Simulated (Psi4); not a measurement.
**TPSS/def2-SVP (core potential) run of BI3 (boron triiodide)**

Aim: the vertical ionisation energy of BI3 (boron triiodide) at TPSS/def2-SVP (core potential), from 2 runs. 

Program for the calculation: Psi4 1.11.

2 further runs of the same task are left out: 2 set aside as unsound or not needed.

### Step 1. The structure to begin with

The species is BI3 (4 atoms), meant as a singlet with charge 0. SMILES: `IB(I)I`. Geometry: relaxed at PBE0-D4/def2-TZVP.

Bond lengths: I1–B2 2.110 Å, B2–I3 2.110 Å, B2–I4 2.110 Å. Angles: I1–B2–I3 120.0°, I1–B2–I4 120.0°, I3–B2–I4 120.0°.

### Step 2. Energy and gradient at TPSS/def2-SVP (core potential)

File bi3.json:

```json
{
 "schema_name": "qcschema_input",
 "schema_version": 1,
 "molecule": {
  "schema_name": "qcschema_molecule",
  "schema_version": 2,
  "symbols": ["I", "B", "I", "I"],
  "geometry": [-2.47270663, -0.55784715, 3.05304153, 0.02626719, -0.02853486, -0.0096376, 3.54663799, -1.9016314, -0.0572587, -0.9949408, 2.37406293, -3.02450666],
  "molecular_charge": 0,
  "molecular_multiplicity": 1,
  "fix_symmetry": "c1",
  "fix_com": true,
  "fix_orientation": true
 },
 "driver": "gradient",
 "model": {
  "method": "tpss",
  "basis": "def2-SVP"
 },
 "keywords": {
  "reference": "rks",
  "puream": true,
  "e_convergence": 1e-09,
  "d_convergence": 1e-08,
  "scf_type": "pk",
  "dft_radial_points": 99,
  "dft_spherical_points": 590,
  "scf_properties": ["MULLIKEN_CHARGES", "QUADRUPOLE", "LOWDIN_CHARGES"]
 }
}
```

Command:

```sh
$ psi4 --qcschema bi3.json -n 1 --memory 1600MB
```

stdout:

```text
[...]
    !!!  WARNING: ECP capability is in beta. Please check occupations closely.  !!!
[...]
  Running in c1 symmetry.
[...]
  Nuclear repulsion =  365.474936536145549
[...]
  Multiplicity = 1
[...]
  Nalpha       = 40
  Nbeta        = 40
[...]
    Number of basis functions: 92
[...]
   @RKS iter   1:  -917.37475014422125   -7.59065e+00   7.66267e-03 ADIIS/DIIS
[...]
   @RKS iter  11:  -917.67979118869630   -2.38742e-12   6.75849e-09 DIIS
[...]
    Orbital Energies [Eh]
    ---------------------
    Doubly Occupied:
       1A     -6.717270     2A     -6.661760     3A     -6.661756
       4A     -6.661754     5A     -4.719099     6A     -4.719095
       7A     -4.719093     8A     -4.710092     9A     -4.710088
      10A     -4.710085    11A     -4.706776    12A     -4.706772
      13A     -4.706770    14A     -1.835089    15A     -1.834998
      16A     -1.834994    17A     -1.832582    18A     -1.832527
      19A     -1.832523    20A     -1.830027    21A     -1.830024
      22A     -1.829899    23A     -1.822308    24A     -1.822304
      25A     -1.822296    26A     -1.822125    27A     -1.822113
      28A     -1.822109    29A     -0.698229    30A     -0.657870
      31A     -0.657866    32A     -0.439016    33A     -0.349628
      34A     -0.349626    35A     -0.307944    36A     -0.257478
[...]
  @RKS Final Energy:  -917.67979118869630
   => Energetics <=
    Nuclear Repulsion Energy =            365.4749365361455489
    One-Electron Energy =               -2315.9403052729421688
    Two-Electron Energy =                1103.2002660824614395
    DFT Exchange-Correlation Energy =     -70.4146885343611757
    Empirical Dispersion Energy =           0.0000000000000000
    VV10 Nonlocal Energy =                  0.0000000000000000
    Total Energy =                       -917.6797911886962993
[...]
 Multipole Moments:
 ------------------------------------------------------------------------------------
     Multipole            Electronic (a.u.)      Nuclear  (a.u.)        Total (a.u.)
 ------------------------------------------------------------------------------------
 L = 1.  Multiply by 2.5417464519 to convert [e a0] to [Debye]
 Dipole X            :         -2.1059722            2.1061000            0.0001278
 Dipole Y            :          2.2780313           -2.2780648           -0.0000335
 Dipole Z            :          0.7662544           -0.7662837           -0.0000293
 Magnitude           :                                                    0.0001353
 L = 2.  Multiply by 1.3450342976 to convert [e a0^2] to [Debye ang]
 Quadrupole XX       :       -554.1397056          492.0741075          -62.0655981
 Quadrupole XY       :        192.5629630         -193.1801949           -0.6172319
[...]
  Mulliken Charges: (a.u.)
   Center  Symbol    Alpha    Beta     Spin     Total
       1     I    12.47626 12.47626  0.00000  0.04749
       2     B     2.57125  2.57125  0.00000 -0.14251
       3     I    12.47624 12.47624  0.00000  0.04753
       4     I    12.47625 12.47625  0.00000  0.04749
   Total alpha = 40.00000, Total beta = 40.00000, Total charge = -0.00000
  Lowdin Charges: (a.u.)
   Center  Symbol    Alpha    Beta     Spin     Total
       1     I    12.38582 12.38582  0.00000  0.22837
       2     B     2.84259  2.84259  0.00000 -0.68518
[...]
  -Total Gradient:
     Atom            X                  Y                   Z
    ------   -----------------  -----------------  -----------------
       1        0.005323264544     0.001130274619    -0.006525486782
       2        0.000014113488    -0.000008679413    -0.000006096029
       3       -0.007505691789     0.003998680531     0.000096313504
       4        0.002181143842    -0.005122509163     0.006427555322
[...]
```

The result, in JSON:

```text
{
 "driver": "gradient",
 "model": {
  "method": "tpss",
  "basis": "def2-SVP"
 },
 "success": true,
 "return_result": [0.005323264543523401, 0.0011302746185161798, -0.00652548678219797, 1.4113487752095384e-05, -8.679412735764764e-06, -6.096029275445422e-06, -0.007505691788866731, 0.003998680530509488, 9.631350414603503e-05, 0.0021811438416452222, -0.005122509163101974, 0.006427555321519035],
 "properties": {
  "calcinfo_nbasis": 92,
  "calcinfo_nmo": 92,
  "calcinfo_nalpha": 40,
  "calcinfo_nbeta": 40,
  "calcinfo_natom": 4,
  "nuclear_repulsion_energy": 365.47493653614555,
  "return_energy": -917.6797911886963,
  "return_gradient": [0.005323264543523401, 0.0011302746185161798, -0.00652548678219797, 1.4113487752095384e-05, -8.679412735764764e-06, -6.096029275445422e-06, -0.007505691788866731, 0.003998680530509488, 9.631350414603503e-05, 0.0021811438416452222, -0.005122509163101974, 0.006427555321519035],
  "scf_one_electron_energy": -2315.940305272942,
  "scf_two_electron_energy": 1103.2002660824614,
  "scf_xc_energy": -70.41468853436118,
  "scf_dipole_moment": [0.00012775613491733395, -3.3505034401581923e-05, -2.9341498807067268e-05],
  "scf_total_energy": -917.6797911886963,
  "scf_total_gradient": [0.005323264543523401, 0.0011302746185161798, -0.00652548678219797, 1.4113487752095384e-05, -8.679412735764764e-06, -6.096029275445422e-06, -0.007505691788866731, 0.003998680530509488, 9.631350414603503e-05, 0.0021811438416452222, -0.005122509163101974, 0.006427555321519035],
  "scf_iterations": 11
 }
}
```

Wall time 33 s (1 thread of Intel Xeon Platinum 8488C (Sapphire Rapids), shared host); peak memory 0.87 GiB.

### Step 3. The doublet cation at the same level

File run.py:

```python
import numpy as np
from ase.calculators.psi4 import Psi4
from ase import Atoms

mol = Atoms(['I', 'B', 'I', 'I'], positions=[
    [-1.308500, -0.295200, 1.615600],
    [0.013900, -0.015100, -0.005100],
    [1.876800, -1.006300, -0.030300],
    [-0.526500, 1.256300, -1.600500],
])
calc = Psi4(atoms=mol, method='tpss', basis='def2-SVP', memory='1600MB', num_threads=1, charge=1, multiplicity=2, label='calc', reference='uks')
calc.psi4.set_options({'puream': True, 'e_convergence': 1e-09, 'd_convergence': 1e-08, 'scf_type': 'pk', 'dft_radial_points': 99, 'dft_spherical_points': 590, 'maxiter': 200})
mol.calc = calc

forces = mol.get_forces()
print(f'energy: {mol.get_potential_energy():.6f} eV')
print('forces / eV A^-1')
print(np.round(forces, 5))
```

Command:

```sh
$ python run.py
```

calc.dat, cut to the lines that bear on the results:

```text
[...]
    !!!  WARNING: ECP capability is in beta. Please check occupations closely.  !!!
[...]
  Running in c1 symmetry.
[...]
  Nuclear repulsion =  365.474936253031046
[...]
  Multiplicity = 2
[...]
  Nalpha       = 40
  Nbeta        = 39
[...]
    Number of basis functions: 92
[...]
   @UKS iter   1:  -917.16679481181336   -7.38123e+00   6.29942e-03 DIIS/ADIIS
[...]
   @UKS iter  15:  -917.35601482402240   -7.16227e-12   4.96635e-09 DIIS
[...]
   @S^2 Observed:                7.512864691E-01
[...]
  @UKS Final Energy:  -917.35601482402240
   => Energetics <=
    Nuclear Repulsion Energy =            365.4749362530310464
    One-Electron Energy =               -2299.8806408605346405
    Two-Electron Energy =                1087.1649867812247976
    DFT Exchange-Correlation Energy =     -70.1152969977435845
    Empirical Dispersion Energy =           0.0000000000000000
    VV10 Nonlocal Energy =                  0.0000000000000000
    Total Energy =                       -917.3560148240223953
[...]
 Multipole Moments:
 ------------------------------------------------------------------------------------
     Multipole            Electronic (a.u.)      Nuclear  (a.u.)        Total (a.u.)
 ------------------------------------------------------------------------------------
 L = 1.  Multiply by 2.5417464519 to convert [e a0] to [Debye]
 Dipole X            :          0.0002594           -0.0001733            0.0000861
 Dipole Y            :          0.0001417           -0.0001733           -0.0000317
 Dipole Z            :          0.0001767           -0.0001733            0.0000033
 Magnitude           :                                                    0.0000918
[...]
  -Total Gradient:
     Atom            X                  Y                   Z
    ------   -----------------  -----------------  -----------------
       1        0.000887713848     0.000193156323    -0.001093752655
       2        0.000014342595    -0.000009382961    -0.000004883693
       3       -0.001260046975     0.000674266790     0.000013417085
       4        0.000369106538    -0.000860701308     0.001079713194
[...]
```

On the terminal:

```text
energy: -24962.528641 eV
forces / eV A^-1
[[-0.04565 -0.00993  0.05624]
 [-0.00074  0.00048  0.00025]
 [ 0.06479 -0.03467 -0.00069]
 [-0.01898  0.04426 -0.05552]]
```

It took 48 s on 1 thread of Intel Xeon Platinum 8488C (Sapphire Rapids), shared host; peak memory 0.89 GiB.

### Step 4. What came out

Level: TPSS/def2-SVP (core potential).

| quantity | value |
| --- | --- |
| singlet BI3: total energy | -917.67979 Eh |
| singlet BI3: dipole moment | 0.00 D |
| singlet BI3: HOMO energy | -6.29 eV |
| singlet BI3: LUMO energy | -3.11 eV |
| singlet BI3: HOMO–LUMO gap | 3.18 eV |
| singlet BI3: largest force on an atom | 0.437 eV/Å |
| doublet cation: total energy | -917.35601 Eh |
| doublet cation: HOMO energy (highest over α and β) | -11.88 eV |
| doublet cation: LUMO energy (lowest over α and β) | -11.34 eV |
| doublet cation: ⟨S²⟩ | 0.751 |
| doublet cation: largest force on an atom | 0.073 eV/Å |
| vertical ionisation energy (to the doublet cation) | 8.810 eV |

In words: Removing an electron at fixed nuclei costs 8.81 eV (203 kcal/mol). The largest force (singlet BI3) is 0.44 eV/Å: the shape isn't a stationary point for this species at this level. −ε(HOMO) before ionisation, 6.29 eV, is 2.52 eV below this ionisation energy.
